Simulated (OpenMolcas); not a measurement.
# Fe³⁺ among point charges: CASSCF and CASPT2 levels and susceptibility, part 2 of 2

How does a field of 2 point charges split the states of Fe³⁺, and what χT follows?

OpenMolcas 26.06; ANO-RCC-VDZP, DKH2, active space 5 electrons in 5 orbitals (3d), orbitals: per spin and parity. Surroundings: 2 point charges of -2.5 e arranged as a linear pair (D∞h), 2.05 Å from the ion. Earlier steps stand in the parts before.

## Step 7: CASPT2: IPEA 0.25, imaginary shift 0.1 (closed shells correlated: 3s 3p)

Input file a.inp:

```
>>> COPY JOB001 $Project.JobIph
&CASPT2
Multistate=1 1
Frozen=2 3
IPEA=0.25
Imaginary=0.1
MaxIter=60
WThr=0.0 0.3 0.05
PrWF=0.5
NoMix
>>> COPY JOB002 $Project.JobIph
&CASPT2
Multistate=24 1 2 3 4 5 6 7 8 9 10 11 12 13 14 15 16 17 18 19 20 21 22
23 24
NoMult
Frozen=2 3
IPEA=0.25
Imaginary=0.1
MaxIter=60
WThr=0.0 0.3 0.05
PrWF=0.5
NoMix
>>> COPY JOB003 $Project.JobIph
&CASPT2
Multistate=75 1 2 3 4 5 6 7 8 9 10 11 12 13 14 15 16 17 18 19 20 21 22
23 24 25 26 27 28 29 30 31 32 33 34 35 36 37 38 39 40 41 42 43 44 45 46
47 48 49 50 51 52 53 54 55 56 57 58 59 60 61 62 63 64 65 66 67 68 69 70
71 72 73 74 75
NoMult
Frozen=2 3
IPEA=0.25
Imaginary=0.1
MaxIter=60
WThr=0.0 0.3 0.05
PrWF=0.5
NoMix
```

Launch:

```
$ OMP_NUM_THREADS=1 MOLCAS_MEM=1689 MOLCAS_PROJECT=a pymolcas a.inp > a.log
```

Output:

```text
Orbital specifications:
      -----------------------

      Symmetry species                           1   2
                                                ag  au
      Frozen orbitals                            2   3
      Inactive orbitals                          1   3
      Active orbitals                            5   0
      Secondary orbitals                         7  13
      Deleted orbitals                           0   0
      Number of basis functions                 15  19
Type of calculation                        SS-CASPT2
      Fock operator                              state-specific
      IPEA shift                                 0.25
      Real shift                                 0.00
      Imaginary shift                            0.10
      The input orbitals will be transformed to quasi-canonical
Reference energy:       -1273.3596114182
      E2 (Non-variational):      -0.2634284476
      Shift correction:          -0.0000772896
      E2 (Variational):          -0.2635057372
      Total energy:           -1273.6231171554
      Residual norm:              0.0000000633
      Reference weight:           0.96114
      Contributions to the CASPT2 correlation energy
      Active & Virtual Only:         -0.0519301446
      One Inactive Excited:          -0.1356558376
      Two Inactive Excited:          -0.0758424654
::    CASPT2 Root  1     Total energy:  -1273.62311716
Orbital specifications:
      -----------------------

      Symmetry species                           1   2
                                                ag  au
      Frozen orbitals                            2   3
      Inactive orbitals                          1   3
      Active orbitals                            5   0
      Secondary orbitals                         7  13
      Deleted orbitals                           0   0
      Number of basis functions                 15  19
Type of calculation                        SS-CASPT2
      Fock operator                              state-specific
      IPEA shift                                 0.25
      Real shift                                 0.00
      Imaginary shift                            0.10
      The input orbitals will be transformed to quasi-canonical
Reference energy:       -1273.2046985474
      E2 (Non-variational):      -0.2764762928
      Shift correction:          -0.0000883568
      E2 (Variational):          -0.2765646496
      Total energy:           -1273.4812631970
      Residual norm:              0.0000002228
      Reference weight:           0.95825
      Contributions to the CASPT2 correlation energy
      Active & Virtual Only:         -0.0572536912
      One Inactive Excited:          -0.1424538415
      Two Inactive Excited:          -0.0767687601
Reference energy:       -1273.2046985474
      E2 (Non-variational):      -0.2764746591
      Shift correction:          -0.0000883568
      E2 (Variational):          -0.2765630159
      Total energy:           -1273.4812615633
      Residual norm:              0.0000002227
      Reference weight:           0.95825
      Contributions to the CASPT2 correlation energy
      Active & Virtual Only:         -0.0572537491
      One Inactive Excited:          -0.1424521450
      Two Inactive Excited:          -0.0767687650
::    CASPT2 Root  1     Total energy:  -1273.48126320
::    CASPT2 Root  2     Total energy:  -1273.48126156
::    CASPT2 Root  3     Total energy:  -1273.48094173
::    CASPT2 Root  4     Total energy:  -1273.48094172
::    CASPT2 Root  5     Total energy:  -1273.46976500
::    CASPT2 Root  6     Total energy:  -1273.46976500
::    CASPT2 Root  7     Total energy:  -1273.46925961
::    CASPT2 Root  8     Total energy:  -1273.46925958
::    CASPT2 Root  9     Total energy:  -1273.47502113
::    CASPT2 Root 10     Total energy:  -1273.47502113
::    CASPT2 Root 11     Total energy:  -1273.46331311
::    CASPT2 Root 12     Total energy:  -1273.45455415
::    CASPT2 Root 13     Total energy:  -1273.44463887
::    CASPT2 Root 14     Total energy:  -1273.44463854
::    CASPT2 Root 15     Total energy:  -1273.43729759
::    CASPT2 Root 16     Total energy:  -1273.41535503
::    CASPT2 Root 17     Total energy:  -1273.41535503
::    CASPT2 Root 18     Total energy:  -1273.36457378
::    CASPT2 Root 19     Total energy:  -1273.34974319
::    CASPT2 Root 20     Total energy:  -1273.34974319
::    CASPT2 Root 21     Total energy:  -1273.35035363
::    CASPT2 Root 22     Total energy:  -1273.35035363
::    CASPT2 Root 23     Total energy:  -1273.32807565
::    CASPT2 Root 24     Total energy:  -1273.32808048
Orbital specifications:
      -----------------------

      Symmetry species                           1   2
                                                ag  au
      Frozen orbitals                            2   3
      Inactive orbitals                          1   3
      Active orbitals                            5   0
      Secondary orbitals                         7  13
      Deleted orbitals                           0   0
      Number of basis functions                 15  19
Type of calculation                        SS-CASPT2
      Fock operator                              state-specific
      IPEA shift                                 0.25
      Real shift                                 0.00
      Imaginary shift                            0.10
      The input orbitals will be transformed to quasi-canonical
Reference energy:       -1273.1270371708
      E2 (Non-variational):      -0.2764445087
      Shift correction:          -0.0001151862
      E2 (Variational):          -0.2765596949
      Total energy:           -1273.4035968657
      Residual norm:              0.0000002023
      Reference weight:           0.95699
      Contributions to the CASPT2 correlation energy
      Active & Virtual Only:         -0.0547148600
      One Inactive Excited:          -0.1524634185
      Two Inactive Excited:          -0.0692662302
Reference energy:       -1273.1269369541
      E2 (Non-variational):      -0.2768132908
      Shift correction:          -0.0000920612
      E2 (Variational):          -0.2769053520
      Total energy:           -1273.4038423061
      Residual norm:              0.0000001924
      Reference weight:           0.95787
      Contributions to the CASPT2 correlation energy
      Active & Virtual Only:         -0.0548853805
      One Inactive Excited:          -0.1514087019
      Two Inactive Excited:          -0.0705192083
::    CASPT2 Root  1     Total energy:  -1273.40359687
::    CASPT2 Root  2     Total energy:  -1273.40384231
::    CASPT2 Root  3     Total energy:  -1273.40384073
::    CASPT2 Root  4     Total energy:  -1273.40336431
::    CASPT2 Root  5     Total energy:  -1273.40336431
::    CASPT2 Root  6     Total energy:  -1273.40144241
::    CASPT2 Root  7     Total energy:  -1273.40144273
::    CASPT2 Root  8     Total energy:  -1273.40147633
::    CASPT2 Root  9     Total energy:  -1273.40154521
::    CASPT2 Root 10     Total energy:  -1273.39821719
::    CASPT2 Root 11     Total energy:  -1273.39821723
::    CASPT2 Root 12     Total energy:  -1273.39604429
::    CASPT2 Root 13     Total energy:  -1273.39604429
::    CASPT2 Root 14     Total energy:  -1273.39405905
::    CASPT2 Root 15     Total energy:  -1273.39406223
::    CASPT2 Root 16     Total energy:  -1273.39418878
::    CASPT2 Root 17     Total energy:  -1273.39418878
::    CASPT2 Root 18     Total energy:  -1273.38764207
::    CASPT2 Root 19     Total energy:  -1273.38757954
::    CASPT2 Root 20     Total energy:  -1273.39197703
::    CASPT2 Root 21     Total energy:  -1273.38433019
::    CASPT2 Root 22     Total energy:  -1273.38158480
::    CASPT2 Root 23     Total energy:  -1273.38158480
::    CASPT2 Root 24     Total energy:  -1273.38038543
::    CASPT2 Root 25     Total energy:  -1273.38036016
::    CASPT2 Root 26     Total energy:  -1273.37381413
::    CASPT2 Root 27     Total energy:  -1273.37381878
::    CASPT2 Root 28     Total energy:  -1273.37470962
::    CASPT2 Root 29     Total energy:  -1273.37470929
::    CASPT2 Root 30     Total energy:  -1273.36828860
```

Time for this run: 6.6 s (1 thread, shared host).

SS-CASPT2: lowest energy less the reference's lowest, -0.2635 hartree; reference weights 0.950 to 0.961.

Spin-free states, with their symmetry labels:

```
 state  degeneracy  E (cm-1)  free-ion L (%)
6Sigma           1         0         S (100)
4Delta           2     31134          G (80)
  4Phi           2     31204          G (91)
   4Pi           2     32503          P (55)
   4Pi           2     33657          G (93)
4Gamma           2     33768         G (100)
4Sigma           1     35073         G (100)
4Sigma           1     36995         P (100)
4Delta           2     39171          D (77)
4Sigma           1     40783         D (100)
   4Pi           2     45599          D (49)
2Gamma           2     48125          I (83)
2Sigma           1     48179          I (94)
   2Pi           2     48230          I (95)
2Delta           2     48637          I (95)
  2Phi           2     48652          I (91)
    2H           2     49360          I (92)
    2I           2     49837         I (100)
   2Pi           2     50244          F (51)
2Delta           2     50272          D (52)
2Sigma           1     50729          F (78)
  2Phi           2     51688          F (89)
2Sigma           1     52408          D (90)
   2Pi           2     53010          H (38)
```

With spin-orbit coupling:

```tsv
E (cm-1)	Degeneracy	2S+1	g
0	2	6	0.00 0.00 10.01
1	2	6	0.00 0.00 6.01
1	2	6	2.00 6.01 6.01
30800	2	4	0.00 0.00 9.69
30880	2	4	0.00 0.00 5.71
31060	2	4	0.00 0.00 1.57
31070	2	4	0.00 0.00 12.00
31220	2	4	0.00 0.00 8.31
31320	2	4	0.00 0.00 4.44
31360	2	4	0.00 0.00 1.95
31420	2	4	0.00 0.00 0.55
32010	2	4	0.00 0.00 7.84
32350	2	4	0.00 0.00 3.88
32670	2	4	0.04 0.27 0.27
32990	2	4	0.43 0.43 3.98
33490	2	4	0.00 0.00 8.00
33590	2	4	0.00 0.00 4.00
33720	2	4	0.02 0.78 0.78
33750	2	4	0.00 0.00 2.00
33770	2	4	0.00 0.00 14.00
33780	2	4	0.00 0.00 6.01
33790	2	4	0.00 0.00 10.01
33870	2	4	0.53 0.53 3.98
35070	2	4	2.00 3.76 3.76
```

Powder χT (cm³ K/mol): 4.35 at 2 K, 4.38 at 5 K, 4.38 at 10 K, 4.38 at 20 K, 4.39 at 50 K, 4.39 at 100 K, 4.39 at 150 K, 4.39 at 200 K, 4.39 at 250 K, 4.39 at 300 K.

## Step 8: The methods side by side

A. CASSCF
B. SS-CASPT2, IPEA 0.25, imaginary shift 0.1 (closed shells correlated: 3s 3p)

```
method  ground state  first gap with spin-orbit (cm-1)  χT at 300 K
     A        6Sigma                               0.8         4.39
     B        6Sigma                               0.8         4.39
```

## Step 9: Results

The summary covers parts 1 to 2.

| quantity | value |
| --- | --- |
| method | SS-CASPT2, IPEA 0.25, imaginary shift 0.1 (closed shells correlated: 3s 3p) |
| spin-free ground state | 6Sigma, 1-fold in its orbital part |
| lowest level | 2-fold, g = 0.00, 0.00, 10.01 |
| next level | 0.8 cm⁻¹ |
| χT at 300 K | 4.39 cm³ K/mol |
| effective moment at 300 K | 5.92 μB |

Cost by method:

```
                                              method  time of its own steps  time with the reference
                                           A. CASSCF                   26 s                     26 s
B. SS-CASPT2, IPEA 0.25, imaginary shift 0.1, +3s 3p                  6.6 s                     32 s
```

Times are of one thread on a shared host.

In words: The spin-free ground state (6Sigma) comes to 100 % from free-ion S terms and keeps the highest spin of the shell. χT at 300 K is 4.39, against 4.39 cm³ K/mol for the spin alone, as a half-filled shell (L = 0) has no orbital moment. An active space of the d shell alone favours high spin; real ions in strong fields can be low spin. CASPT2 does not keep the components of a term degenerate, and the means are used. The field of point charges can differ much from that of real complexes. With metal d orbitals alone active, the gaps between spin states are rough; where two lie within a few thousand cm-1, their order is open. Point charges carry no covalency, so the field is a model and not that of real ligands.

Of two timed runs behind this, the shorter took 6.6 s of wall time and the longer 26 s, on one thread (processor not recorded).
